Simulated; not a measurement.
# SiGeF6: from a guess to a relaxed structure, part 2 of 4

Aim: relax a trial structure of SiGeF6 and see where it ends.

DFT PBE, scalar-relativistic, plane waves, PAW. Earlier steps stand in the parts before.

**3. Coarse relaxation**

Edit input.yaml of step 2 so:

```diff
@@ -27 +27,6 @@
   eigenvalues: true
+relax:
+  adjacent_minimum: "off"
+  f_tol: 0.04
+  max_steps: 70
+  cell: { stress_tol: 0.4 }
```

Run with:

```bash
$ dft run input.yaml --threads 1 --pin off --max-ram 2048MiB --backend cpu --events-out ev --progress --plain --runs-dir out
```

Log:

```text
Warning: RAYON_NUM_THREADS=1 ignored (pool sized by the plan → 1); use --threads N
Engine: dft, x86_64-unknown-linux-gnu
Pseudopotentials: kind: paw
Pseudopotential: Si, paw, valence charge 4, recommended cutoff 420 eV (normal), Si.paw
Pseudopotential: Ge, paw, valence charge 14, recommended cutoff 420 eV (normal), Ge.paw
Pseudopotential: F, paw, valence charge 7, recommended cutoff 420 eV (normal), F.paw
Functional definition: PBE
  parameter kappa = 0.804
  parameter beta = 0.06672455060314922
  exchange = pbe_x(kappa = kappa, mu = beta*pi^2/3)
  correlation = pbe_c(beta = beta)
Crystal: 8 atoms, lattice volume = 105.877 Å³
Basis set: ecut = 420 eV, 2103 PW (Γ), exchange–correlation on 64×64×64 points (8 copies of the dense FFT grid, shifted against one another)
Bands: 38, of which v1, the nominal top of the filled ones, is band 30 counted from 1 (29 counted from 0)
Symmetry: 48 space group operations
Space group: Pm-3m (ITA 221), of the structure as read, at distance tolerance 4.7e-5 Å
k-points: 10 of 64
Non-local potential: Si, projectors of the file, l = 0: 2, l = 1: 2, l = 2: 2
Non-local potential: Ge, projectors of the file, l = 0: 2, l = 1: 2, l = 2: 3, l = 3: 1
Non-local potential: F, projectors of the file, l = 0: 2, l = 1: 2, l = 2: 1
PAW form: soft (Blöchl's): semilocal exchange-correlation on the pseudo side does not see the compensation charge
PAW one-centre angular grid: Si, 110 points (default); XC on 64 Gauss nodes
PAW one-centre angular grid: Ge, 590 points (default); XC on 64 Gauss nodes
PAW one-centre angular grid: F, 110 points (default); XC on 64 Gauss nodes
Initial density: superposition of atomic densities (neutral atoms: chi_scale 0, normalization atom), corrected by the library's trained network
Initial wavefunctions: pseudopotential atomic-orbital guess
Functional: x = pbe(κ = 0.804, μ = 0.2195149727645171), c = pbe(β = 0.06672455060314922)
SCF iter   1: F=—  HF=-9753.986116 eV  |F-HF|=—  |Δ(HF+E_count)|=         —  Δρ=5.16e-2  dr2=5.71e0  ethr=1.77e-3  ⟨swp⟩=7.0  Hψ=1615  notcnv=0  defer=2
preconditioner: auto → LDOS  [metal: Δε(μ)=0.079 eV  Ē_g=17.614 eV  σ=0.100 eV  W_gap=0.42  n_scr=26 (ndim 8)  ℏωp=26.5 eV  f_vac=0.114  D(μ)=4.89/eV (n_scr^D=32)  β→1.0]
SCF iter   2: F=—  HF=-9753.249111 eV  |F-HF|=—  |Δ(HF+E_count)|=   7.37e-1  Δρ=2.62e-2  dr2=4.13e-1  ethr=1.77e-3  ⟨swp⟩=3.9  Hψ=721  notcnv=0  defer=18
SCF iter   3: F=—  HF=-9753.428384 eV  |F-HF|=—  |Δ(HF+E_count)|=   1.79e-1  Δρ=1.15e-2  dr2=2.80e-1  ethr=6.89e-4  ⟨swp⟩=2.2  Hψ=534  notcnv=0  defer=14
SCF iter   4: F=—  HF=-9753.417700 eV  |F-HF|=—  |Δ(HF+E_count)|=   1.07e-2  Δρ=3.87e-3  dr2=2.92e-2  ethr=4.67e-4  ⟨swp⟩=1.0  Hψ=366  notcnv=0  defer=14
SCF iter   5: F=—  HF=-9753.417364 eV  |F-HF|=—  |Δ(HF+E_count)|=   3.37e-4  Δρ=4.04e-3  dr2=1.97e-2  ethr=4.87e-5  ⟨swp⟩=1.0  Hψ=366  notcnv=0  defer=14
SCF iter   6: F=—  HF=-9753.417196 eV  |F-HF|=—  |Δ(HF+E_count)|=   1.68e-4  Δρ=2.41e-3  dr2=6.09e-3  ethr=3.28e-5  ⟨swp⟩=1.0  Hψ=366  notcnv=0  defer=14
SCF iter   7: F=—  HF=-9753.416889 eV  |F-HF|=—  |Δ(HF+E_count)|=   3.07e-4  Δρ=4.19e-4  dr2=1.08e-4  ethr=1.02e-5  ⟨swp⟩=1.0  Hψ=366  notcnv=0  defer=14
SCF iter   8: F=—  HF=-9753.416892 eV  |F-HF|=—  |Δ(HF+E_count)|=   2.95e-6  Δρ=1.95e-4  dr2=2.93e-5  ethr=1.81e-7  ⟨swp⟩=2.3  Hψ=477  notcnv=0  defer=14
SCF iter   9: F=—  HF=-9753.415591 eV  |F-HF|=—  |Δ(HF+E_count)|=   1.30e-3  Δρ=3.21e-4  dr2=1.42e-4  ethr=4.88e-8  ⟨swp⟩=2.0  Hψ=668  notcnv=0  defer=14
SCF iter  10: F=—  HF=-9753.415585 eV  |F-HF|=—  |Δ(HF+E_count)|=   6.07e-6  Δρ=3.22e-5  dr2=1.36e-6  ethr=4.88e-8  ⟨swp⟩=1.0  Hψ=366  notcnv=0  defer=14
SCF iter  11: F=—  HF=-9753.415585 eV  |F-HF|=—  |Δ(HF+E_count)|=   2.53e-7  Δρ=1.02e-5  dr2=1.72e-7  ethr=2.27e-9  ⟨swp⟩=1.9  Hψ=378  notcnv=0  defer=14
SCF iter  12: F=-9753.415585 eV  HF=-9753.415585 eV  |F-HF|=1.89e-9  |Δ(HF+E_count)|=   3.45e-8  Δρ=1.76e-6  dr2=2.84e-9  ethr=1.67e-10  ⟨swp⟩=10.1  Hψ=1468  notcnv=0
SCF 1 converged in 12 iterations: F = -9753.415585 eV  dr2 = 2.84e-9
relax step   1: F+E_penalty+E_count = -9753.41558534 eV  Δ(F+E_penalty+E_count) = +0.000e0 eV  max|allowed force component| = 1.704e1 eV/Å  Δτ_max = 0.0000 Å  P = +81.988 GPa  Ω = 105.877 Å³  (12 SCF iters, dr2 threshold 1.00e-7 eV, accepted)
Crystal: 8 atoms, lattice volume = 122.074 Å³
Basis set: ecut = 420 eV, 2373 PW (Γ), exchange–correlation on 64×64×64 points (8 copies of the dense FFT grid, shifted against one another)
Initial density: handed on by an earlier stage of this run
Initial wavefunctions: those handed on with the density
SCF iter   1: F=—  HF=-9767.585502 eV  |F-HF|=—  |Δ(HF+E_count)|=         —  Δρ=7.53e-2  dr2=1.13e1  ethr=3.10e-3  ⟨swp⟩=7.0  Hψ=1605  notcnv=0  defer=3
preconditioner: auto → Resta (q_TF=auto, 2.424 Å⁻¹)  ε∞=3.1  [insulator: Δε(μ)=1.384 eV  Ē_g=17.999 eV  σ=0.100 eV  W_gap=1.00  n_scr=26 (ndim 8)  ℏωp=26.0 eV  f_vac=0.188  D(μ)=0.00/eV (n_scr^D=0)  ε∞_Penn≈3.1]
SCF iter   2: F=—  HF=-9765.494849 eV  |F-HF|=—  |Δ(HF+E_count)|=    2.09e0  Δρ=1.01e-1  dr2=1.13e1  ethr=3.10e-3  ⟨swp⟩=3.2  Hψ=817  notcnv=0  defer=21
preconditioner: auto → LDOS  [metal: Δε(μ)=0.044 eV  Ē_g=16.272 eV  σ=0.100 eV  W_gap=0.24  n_scr=26 (ndim 8)  ℏωp=26.0 eV  f_vac=0.212  D(μ)=11.41/eV (n_scr^D=146)  β→1.0]
SCF iter   3: F=—  HF=-9765.001075 eV  |F-HF|=—  |Δ(HF+E_count)|=   4.94e-1  Δρ=3.35e-2  dr2=3.32e0  ethr=3.10e-3  ⟨swp⟩=2.9  Hψ=707  notcnv=0  defer=12
SCF iter   4: F=—  HF=-9764.645609 eV  |F-HF|=—  |Δ(HF+E_count)|=   3.55e-1  Δρ=1.97e-2  dr2=6.35e-1  ethr=3.10e-3  ⟨swp⟩=3.0  Hψ=548  notcnv=0  defer=16
SCF iter   5: F=—  HF=-9764.639141 eV  |F-HF|=—  |Δ(HF+E_count)|=   6.47e-3  Δρ=1.59e-2  dr2=4.64e-1  ethr=1.06e-3  ⟨swp⟩=2.6  Hψ=503  notcnv=0  defer=10
SCF iter   6: F=—  HF=-9764.612313 eV  |F-HF|=—  |Δ(HF+E_count)|=   2.68e-2  Δρ=7.25e-3  dr2=9.85e-2  ethr=7.73e-4  ⟨swp⟩=1.9  Hψ=394  notcnv=0  defer=10
SCF iter   7: F=—  HF=-9764.607088 eV  |F-HF|=—  |Δ(HF+E_count)|=   5.23e-3  Δρ=1.47e-3  dr2=4.46e-3  ethr=1.64e-4  ⟨swp⟩=1.0  Hψ=369  notcnv=0  defer=10
SCF iter   8: F=—  HF=-9764.607044 eV  |F-HF|=—  |Δ(HF+E_count)|=   4.39e-5  Δρ=1.07e-3  dr2=2.42e-3  ethr=7.43e-6  ⟨swp⟩=1.1  Hψ=452  notcnv=0  defer=10
SCF iter   9: F=—  HF=-9764.606932 eV  |F-HF|=—  |Δ(HF+E_count)|=   1.12e-4  Δρ=2.66e-4  dr2=1.21e-4  ethr=4.04e-6  ⟨swp⟩=1.0  Hψ=368  notcnv=0  defer=10
SCF iter  10: F=—  HF=-9764.605604 eV  |F-HF|=—  |Δ(HF+E_count)|=   1.33e-3  Δρ=3.55e-5  dr2=1.09e-6  ethr=2.02e-7  ⟨swp⟩=2.5  Hψ=601  notcnv=0  defer=10
SCF iter  11: F=-9764.605605 eV  HF=-9764.605606 eV  |F-HF|=2.16e-7  |Δ(HF+E_count)|=   1.40e-6  Δρ=1.77e-5  dr2=4.20e-7  ethr=1.33e-9  ⟨swp⟩=10.9  Hψ=1738  notcnv=0
SCF 2 converged in 11 iterations: F = -9764.605605 eV  dr2 = 4.20e-7
relax step   2: F+E_penalty+E_count = -9764.60560543 eV  Δ(F+E_penalty+E_count) = -1.119e1 eV  max|allowed force component| = 5.568e0 eV/Å  Δτ_max = 0.0771 Å  P = +42.370 GPa  Ω = 122.074 Å³  energy of the carried Pulay correction = -6.472e-2 eV  (11 SCF iters, dr2 threshold 8.00e-7 eV, accepted)
Crystal: 8 atoms, lattice volume = 140.249 Å³
Basis set: ecut = 420 eV, 2777 PW (Γ), exchange–correlation on 64×64×64 points (8 copies of the dense FFT grid, shifted against one another)
SCF iter   1: F=—  HF=-9769.175517 eV  |F-HF|=—  |Δ(HF+E_count)|=         —  Δρ=3.32e-2  dr2=3.16e0  ethr=3.10e-3  ⟨swp⟩=7.1  Hψ=1647  notcnv=0
preconditioner: auto → LDOS  [metal: Δε(μ)=0.066 eV  Ē_g=15.795 eV  σ=0.100 eV  W_gap=0.33  n_scr=26 (ndim 8)  ℏωp=24.3 eV  f_vac=0.320  D(μ)=2.12/eV (n_scr^D=6)  β→1.0]
SCF iter   2: F=—  HF=-9768.840029 eV  |F-HF|=—  |Δ(HF+E_count)|=   3.35e-1  Δρ=4.47e-2  dr2=4.82e0  ethr=3.10e-3  ⟨swp⟩=3.9  Hψ=791  notcnv=0  defer=16
SCF iter   3: F=—  HF=-9768.800204 eV  |F-HF|=—  |Δ(HF+E_count)|=   3.98e-2  Δρ=1.64e-2  dr2=7.05e-1  ethr=3.10e-3  ⟨swp⟩=2.3  Hψ=503  notcnv=0  defer=12
SCF iter   4: F=—  HF=-9768.757881 eV  |F-HF|=—  |Δ(HF+E_count)|=   4.23e-2  Δρ=7.64e-3  dr2=1.68e-1  ethr=1.17e-3  ⟨swp⟩=1.3  Hψ=454  notcnv=0  defer=10
SCF iter   5: F=—  HF=-9768.749856 eV  |F-HF|=—  |Δ(HF+E_count)|=   8.03e-3  Δρ=1.77e-3  dr2=6.07e-3  ethr=2.79e-4  ⟨swp⟩=1.9  Hψ=397  notcnv=0  defer=10
SCF iter   6: F=—  HF=-9768.749859 eV  |F-HF|=—  |Δ(HF+E_count)|=   2.97e-6  Δρ=7.88e-4  dr2=1.20e-3  ethr=1.01e-5  ⟨swp⟩=1.1  Hψ=373  notcnv=0  defer=10
SCF iter   7: F=—  HF=-9768.749785 eV  |F-HF|=—  |Δ(HF+E_count)|=   7.37e-5  Δρ=1.99e-4  dr2=4.82e-5  ethr=2.00e-6  ⟨swp⟩=2.0  Hψ=430  notcnv=0  defer=10
SCF iter   8: F=—  HF=-9768.748610 eV  |F-HF|=—  |Δ(HF+E_count)|=   1.17e-3  Δρ=1.53e-4  dr2=6.90e-5  ethr=8.03e-8  ⟨swp⟩=2.0  Hψ=677  notcnv=0  defer=10
SCF iter   9: F=-9768.748611 eV  HF=-9768.748611 eV  |F-HF|=2.57e-7  |Δ(HF+E_count)|=   6.25e-7  Δρ=2.34e-5  dr2=3.55e-7  ethr=1.33e-9  ⟨swp⟩=9.2  Hψ=1732  notcnv=0
SCF 3 converged in 9 iterations: F = -9768.748611 eV  dr2 = 3.55e-7
relax step   3: F+E_penalty+E_count = -9768.74861056 eV  Δ(F+E_penalty+E_count) = -4.143e0 eV  max|allowed force component| = 1.769e0 eV/Å  Δτ_max = 0.0443 Å  P = +16.269 GPa  Ω = 140.249 Å³  energy of the carried Pulay correction = -1.273e-1 eV  (9 SCF iters, dr2 threshold 8.00e-7 eV, accepted)
[... from here on, the SCF cycles and remarks between the steps are left out ...]
relax step   4: F+E_penalty+E_count = -9769.64728792 eV  Δ(F+E_penalty+E_count) = -8.987e-1 eV  max|allowed force component| = 6.557e-1 eV/Å  Δτ_max = 0.0257 Å  P = +1.582 GPa  Ω = 153.907 Å³  energy of the carried Pulay correction = -1.687e-1 eV  (8 SCF iters, dr2 threshold 8.00e-7 eV, accepted)
relax step   5: F+E_penalty+E_count = -9769.67435684 eV  Δ(F+E_penalty+E_count) = -2.707e-2 eV  max|allowed force component| = 2.895e-1 eV/Å  Δτ_max = 0.0079 Å  P = -0.397 GPa  Ω = 156.220 Å³  energy of the carried Pulay correction = -1.753e-1 eV  (6 SCF iters, dr2 threshold 8.00e-7 eV, accepted)
relax step   6: F+E_penalty+E_count = -9769.67894341 eV  Δ(F+E_penalty+E_count) = -4.587e-3 eV  max|allowed force component| = 7.309e-3 eV/Å  Δτ_max = 0.0045 Å  P = +0.018 GPa  Ω = 156.159 Å³  energy of the carried Pulay correction = -1.751e-1 eV  (6 SCF iters, dr2 threshold 8.00e-7 eV, accepted)
relax step   7: F+E_penalty+E_count = -9771.44231922 eV  Δ(F+E_penalty+E_count) = -1.763e0 eV  max|allowed force component| = 8.472e-2 eV/Å  Δτ_max = 0.0000 Å  P = +13.375 GPa  Ω = 156.159 Å³  stress off target by 1.34e1 GPa  SCF on the basis re-selected at this cell (its energy is not comparable with the rows above)  (9 SCF iters)
relax step   8: F+E_penalty+E_count = -9772.48905487 eV  Δ(F+E_penalty+E_count) = -1.047e0 eV  max|allowed force component| = 7.732e-2 eV/Å  Δτ_max = 0.0290 Å  P = +4.444 GPa  Ω = 177.654 Å³  energy of the carried Pulay correction = -1.102e-1 eV  (9 SCF iters, dr2 threshold 8.00e-7 eV, accepted)
relax step   9: F+E_penalty+E_count = -9772.55991996 eV  Δ(F+E_penalty+E_count) = -7.087e-2 eV  max|allowed force component| = 7.687e-3 eV/Å  Δτ_max = 0.0407 Å  P = -1.484 GPa  Ω = 199.936 Å³  energy of the carried Pulay correction = -2.397e-1 eV  (9 SCF iters, dr2 threshold 8.00e-7 eV, accepted)
relax step  10: F+E_penalty+E_count = -9772.61799817 eV  Δ(F+E_penalty+E_count) = -5.808e-2 eV  max|allowed force component| = 7.771e-3 eV/Å  Δτ_max = 0.0100 Å  P = +0.046 GPa  Ω = 194.055 Å³  energy of the carried Pulay correction = -2.080e-1 eV  (8 SCF iters, dr2 threshold 8.00e-7 eV, accepted)
relax step  11: F+E_penalty+E_count = -9773.01023967 eV  Δ(F+E_penalty+E_count) = -3.922e-1 eV  max|allowed force component| = 3.196e-2 eV/Å  Δτ_max = 0.0000 Å  P = +2.589 GPa  Ω = 194.055 Å³  stress off target by 2.59e0 GPa  SCF on the basis re-selected at this cell (its energy is not comparable with the rows above)  (9 SCF iters)
relax step  12: F+E_penalty+E_count = -9773.09831830 eV  Δ(F+E_penalty+E_count) = -8.808e-2 eV  max|allowed force component| = 1.287e-2 eV/Å  Δτ_max = 0.0164 Å  P = +1.358 GPa  Ω = 203.828 Å³  energy of the carried Pulay correction = -2.885e-2 eV  (9 SCF iters, dr2 threshold 8.00e-7 eV, accepted)
relax step  13: F+E_penalty+E_count = -9773.09507442 eV  Δ(F+E_penalty+E_count) = +3.244e-3 eV  max|allowed force component| = 1.150e-2 eV/Å  Δτ_max = 0.0198 Å  P = +0.048 GPa  Ω = 215.980 Å³  energy of the carried Pulay correction = -8.497e-2 eV  (10 SCF iters, dr2 threshold 8.00e-7 eV, accepted)
Basis set: ecut = 420 eV, 4169 PW (Γ), exchange–correlation on 90×90×90 points (8 copies of the dense FFT grid, shifted against one another)
iter 1 solved again at ethr=9.48e-6 eV; its pass at ethr=3.10e-3 eV (dr2=5.69e-3 eV) is discarded
SCF iter   1: F=—  HF=-9773.165397 eV  |F-HF|=—  |Δ(HF+E_count)|=         —  Δρ=1.51e-3  dr2=5.31e-3  ethr=9.48e-6  ⟨swp⟩=2.1  Hψ=2203  notcnv=0
preconditioner: auto → LDOS  [metal: Δε(μ)=0.014 eV  Ē_g=13.808 eV  σ=0.100 eV  W_gap=0.08  n_scr=32 (ndim 8)  ℏωp=19.6 eV  f_vac=0.454  D(μ)=23.68/eV (n_scr^D=340)  β→1.0]
SCF iter   2: F=—  HF=-9773.192684 eV  |F-HF|=—  |Δ(HF+E_count)|=   2.73e-2  Δρ=5.49e-4  dr2=2.18e-3  ethr=8.86e-6  ⟨swp⟩=3.0  Hψ=690  notcnv=0
SCF iter   3: F=—  HF=-9773.192535 eV  |F-HF|=—  |Δ(HF+E_count)|=   1.49e-4  Δρ=3.05e-4  dr2=5.93e-4  ethr=3.63e-6  ⟨swp⟩=1.0  Hψ=380  notcnv=0
SCF iter   4: F=—  HF=-9773.192675 eV  |F-HF|=—  |Δ(HF+E_count)|=   1.40e-4  Δρ=5.95e-5  dr2=1.42e-5  ethr=9.89e-7  ⟨swp⟩=1.0  Hψ=380  notcnv=0
SCF iter   5: F=—  HF=-9773.193084 eV  |F-HF|=—  |Δ(HF+E_count)|=   4.10e-4  Δρ=5.50e-5  dr2=1.85e-5  ethr=2.36e-8  ⟨swp⟩=2.0  Hψ=658  notcnv=0
SCF iter   6: F=—  HF=-9773.193076 eV  |F-HF|=—  |Δ(HF+E_count)|=   8.52e-6  Δρ=2.60e-5  dr2=5.31e-6  ethr=2.36e-8  ⟨swp⟩=1.0  Hψ=380  notcnv=0
SCF iter   7: F=—  HF=-9773.193025 eV  |F-HF|=—  |Δ(HF+E_count)|=   5.07e-5  Δρ=1.04e-5  dr2=6.71e-7  ethr=8.84e-9  ⟨swp⟩=1.0  Hψ=380  notcnv=0
SCF iter   8: F=—  HF=-9773.193025 eV  |F-HF|=—  |Δ(HF+E_count)|=  1.91e-10  Δρ=3.14e-6  dr2=5.38e-8  ethr=1.12e-9  ⟨swp⟩=1.0  Hψ=380  notcnv=0
SCF iter   9: F=-9773.193025 eV  HF=-9773.193025 eV  |F-HF|=1.55e-9  |Δ(HF+E_count)|=  4.86e-10  Δρ=5.79e-7  dr2=1.75e-9  ethr=8.53e-12  ⟨swp⟩=2.9  Hψ=1163  notcnv=0
SCF 14 converged in 9 iterations: F = -9773.193025 eV  dr2 = 1.75e-9
relax step  14: F+E_penalty+E_count = -9773.19302523 eV  Δ(F+E_penalty+E_count) = -9.795e-2 eV  max|allowed force component| = 7.910e-3 eV/Å  Δτ_max = 0.0000 Å  P = +0.344 GPa  Ω = 215.980 Å³  stress off target by 3.44e-1 GPa  SCF on the basis re-selected at this cell (its energy is not comparable with the rows above)  (9 SCF iters)
basis re-selected at this cell: Δ(F+E_penalty+E_count) = -9.795e-2 eV, ΔP = +0.296 GPa vs the last step (what re-selecting the basis moved, of the pressure what is left beyond the Pulay correction that the steps carried, after the strain that the cell walked since its last selection, with what the two solves' SCF thresholds leave and, on support functions, any second-order correction that the steps lacked; it is no measure of the basis error at this ecutwfc). The dense FFT grid was sized anew with the basis: this SCF ran on 45×45×45 points, the steps before it on 40×40×40, so part of this shift can come from that change (see relax.cell in the input reference). This SCF's stress stands 3.44e-1 GPa from its target on what of the cell is left free (relax.cell.stress_tol is 4.00e-1 GPa) and its largest allowed force component is 7.91e-3 eV/Å (relax.f_tol is 4.00e-2 eV/Å): within both
SCF converged after 9 iterations
Free energy (F): -9773.193025 eV
Harris-Foulkes:  -9773.193025 eV  (|F-HF|=1.55e-9)
Internal energy: -9773.077443 eV  (E = F + TS)
E sigma→0 (E₀):  -9773.135234 eV
Entropy (-TS):   -0.115582 eV (-14.448 meV/atom)
Fermi energy:    -2.523794 eV
--- Per-component energies (eV) ---
  E_band       = -682.498489
  E_kinetic    = 1374.513691
  E_local      = -11302.919523  (includes V_loc(G=0)·N_el)
  E_nonlocal   = 893.683335
  E_hartree    = 4892.636886
  E_xc         = -599.369255
  E_vxc        = -711.374389  (∫ρ·V_xc dr)
  E_paw        = -3740.628704  (= ΣΔE_a)
  E_vpaw       = -721.691458  (= ΣTr[D̂ρ^β])
  E_aug_tail   = 0.012219  (compensation charges beyond the density's cutoff)
  E_ewald      = -1291.006093
  E_smearing   = -0.115582  (= −TS)
  E_closure    = 0.000000  (closes the sum)
  Σ components = -9773.193025   (vs F -9773.193025, Δ=0.00e0)
--- Forces (eV/Å), atoms counted from 1 ---
  atom   1  Si     0.00000000    -0.00000000    -0.00000000
  atom   2  Ge     0.00000000    -0.00000000    -0.00000000
  atom   3  F      0.00791042     0.00000000    -0.00000000
  atom   4  F     -0.00791042    -0.00000000     0.00000000
  atom   5  F      0.00000000     0.00791042     0.00000000
  atom   6  F     -0.00000000    -0.00791042    -0.00000000
  atom   7  F      0.00000000    -0.00000000     0.00791042
  atom   8  F     -0.00000000     0.00000000    -0.00791042
  max |Σ_I F_I| component: 5.17e-18 eV/Å
--- Stress (GPa, compression-positive) ---
        0.344389       0.000000      -0.000000
        0.000000       0.344389      -0.000000
       -0.000000      -0.000000       0.344389
  P = ⅓ Tr σ = 0.3444 GPa (3.444 kbar)
--- Band table (eV; the first three rows and the last of 10) ---
  k-point 0: bands = ["-25.0490", "-25.0490", "-24.2289", "-24.2289", "-24.2289", "-23.7181", "-22.5611", "-22.5611", "-22.5611", "-21.6070", "-21.6070", "-10.0154", "-8.9751", "-5.3362", "-5.3362", "-5.3362", "-4.3103", "-4.3103", "-4.1595", "-4.1595", "-4.1595", "-3.4520", "-3.4520", "-3.4520", "-3.2768", "-3.2768", "-3.2768", "-2.5202", "-2.5202", "-2.5202", "-2.3558", "-2.3558", "-2.3558", "3.4901", "5.1407", "5.1407", "5.6260", "6.5189"]
  k-point 1: bands = ["-25.0490", "-25.0384", "-24.2289", "-24.2289", "-24.2289", "-23.6896", "-22.6911", "-22.5611", "-22.5611", "-21.6070", "-21.5111", "-10.0114", "-8.8591", "-5.8475", "-5.3147", "-5.3147", "-4.3100", "-4.2621", "-4.2621", "-4.1590", "-3.9390", "-3.4563", "-3.3929", "-3.3929", "-3.2640", "-3.1797", "-3.1797", "-2.5846", "-2.5846", "-2.5207", "-2.4494", "-2.3685", "-2.3685", "3.8970", "5.2152", "5.2602", "5.8376", "6.3253"]
  k-point 2: bands = ["-25.0490", "-25.0277", "-24.2289", "-24.2289", "-24.2289", "-23.6553", "-22.8114", "-22.5611", "-22.5611", "-21.6070", "-21.4309", "-10.0077", "-8.7213", "-6.2455", "-5.2913", "-5.2913", "-4.3497", "-4.3497", "-4.3097", "-4.1584", "-3.6658", "-3.4607", "-3.3640", "-3.3640", "-3.3025", "-3.0373", "-3.0373", "-2.6804", "-2.6804", "-2.5243", "-2.5208", "-2.3815", "-2.3815", "4.6791", "4.8100", "5.2946", "6.1690", "6.1690"]
  k-point 9: bands = ["-25.0162", "-25.0162", "-24.2290", "-24.2290", "-24.2290", "-23.5189", "-22.8113", "-22.8113", "-22.8113", "-21.3485", "-21.3485", "-9.9932", "-8.0790", "-6.2172", "-6.2172", "-6.2172", "-4.5241", "-4.5241", "-4.5241", "-3.3747", "-3.3747", "-3.3747", "-3.1196", "-3.1196", "-3.1196", "-2.8547", "-2.8547", "-2.8547", "-2.8103", "-2.8103", "-2.4456", "-2.4456", "-2.4456", "5.5556", "5.5556", "5.5556", "5.7867", "6.9393"]
--- Relaxed structure (11 steps of the walk, 11 accepted, 3 SCFs on fresh bases) ---
  F+E_penalty+E_count = -9773.19302523 eV   max|allowed force component| = 7.910e-3 eV/Å   (the final SCF, on the basis selected at the relaxed cell)
  cell:  # Å, volume = 215.9795 Å³
    - [5.9998102170735335, 1.2478421098008968e-33, 3.085500265070384e-33]
    - [1.0231502829557189e-33, 5.9998102170735335, 1.0271626370065259e-33]
    - [2.957104935444568e-33, 1.0271626370065259e-33, 5.9998102170735335]
  atoms:
    - { symbol: Si, position: [0.5, 0.5, 0.5] }
    - { symbol: Ge, position: [5.500316546305853e-19, -5.958676258497976e-19, -9.167194243843056e-20] }
    - { symbol: F, position: [0.6978538631081606, -5.9586762584979825e-19, -9.167194243843048e-20] }
    - { symbol: F, position: [0.30214613689183933, -5.958676258497977e-19, -9.167194243843023e-20] }
    - { symbol: F, position: [5.500316546305826e-19, 0.6978538631081606, -9.167194243843048e-20] }
    - { symbol: F, position: [5.50031654630583e-19, 0.30214613689183933, -9.167194243843056e-20] }
    - { symbol: F, position: [5.500316546305816e-19, -5.95867625849798e-19, 0.6978538631081606] }
    - { symbol: F, position: [5.500316546305818e-19, -5.958676258497978e-19, 0.3021461368918393] }
```

It took 34 s on 1 thread of Intel Xeon 6975P-C (Granite Rapids), shared host; peak memory 0.62 GiB.

Step by step:

| step | E - E(step 1) (eV/cell) | largest force component (eV/Å) | pressure (GPa) | volume (Å³) |
| --- | --- | --- | --- | --- |
| 1 | 0.0000 | 17.0401 | 81.99 | 105.88 |
| 2 | -11.1900 | 5.5677 | 42.37 | 122.07 |
| 3 | -15.3330 | 1.7688 | 16.27 | 140.25 |
| 4 | -16.2317 | 0.6557 | 1.58 | 153.91 |
| 5 | -16.2588 | 0.2895 | -0.40 | 156.22 |
| 6 | -16.2634 | 0.0073 | 0.02 | 156.16 |
| 7 | -18.0267 | 0.0847 | 13.37 | 156.16 |
| 8 | -19.0735 | 0.0773 | 4.44 | 177.65 |
| 9 | -19.1443 | 0.0077 | -1.48 | 199.94 |
| 10 | -19.2024 | 0.0078 | 0.05 | 194.06 |
| 11 | -19.5947 | 0.0320 | 2.59 | 194.06 |
| 12 | -19.6827 | 0.0129 | 1.36 | 203.83 |
| 13 | -19.6795 | 0.0115 | 0.05 | 215.98 |
| 14 | -19.7774 | 0.0079 | 0.34 | 215.98 |

Step 1 is the start. Steps 7, 11, 14 each repeat the geometry before them on a plane-wave basis chosen anew, so the energy can jump there without any move. The walk judges its steps with a correction for the finite basis (Pulay term) that this column leaves out, so accepted steps can climb here and lower ones be refused.

|  | before | after | change |
| --- | --- | --- | --- |
| a (Å) | 4.731 | 6.000 | +26.8 % |
| b (Å) | 4.731 | 6.000 | +26.8 % |
| c (Å) | 4.731 | 6.000 | +26.8 % |
| volume (Å³/atom) | 13.23 | 27.00 | +104.0 % |
| shortest distance (Å) | 1.361 | 1.813 | +33.2 % |
| space group (0.01 Å) | Pm-3m | Pm-3m | same |


Forces and stress were held to the start's 48 operations: a distortion of lower symmetry was not tested.

(Continued in part 3 of 4.)
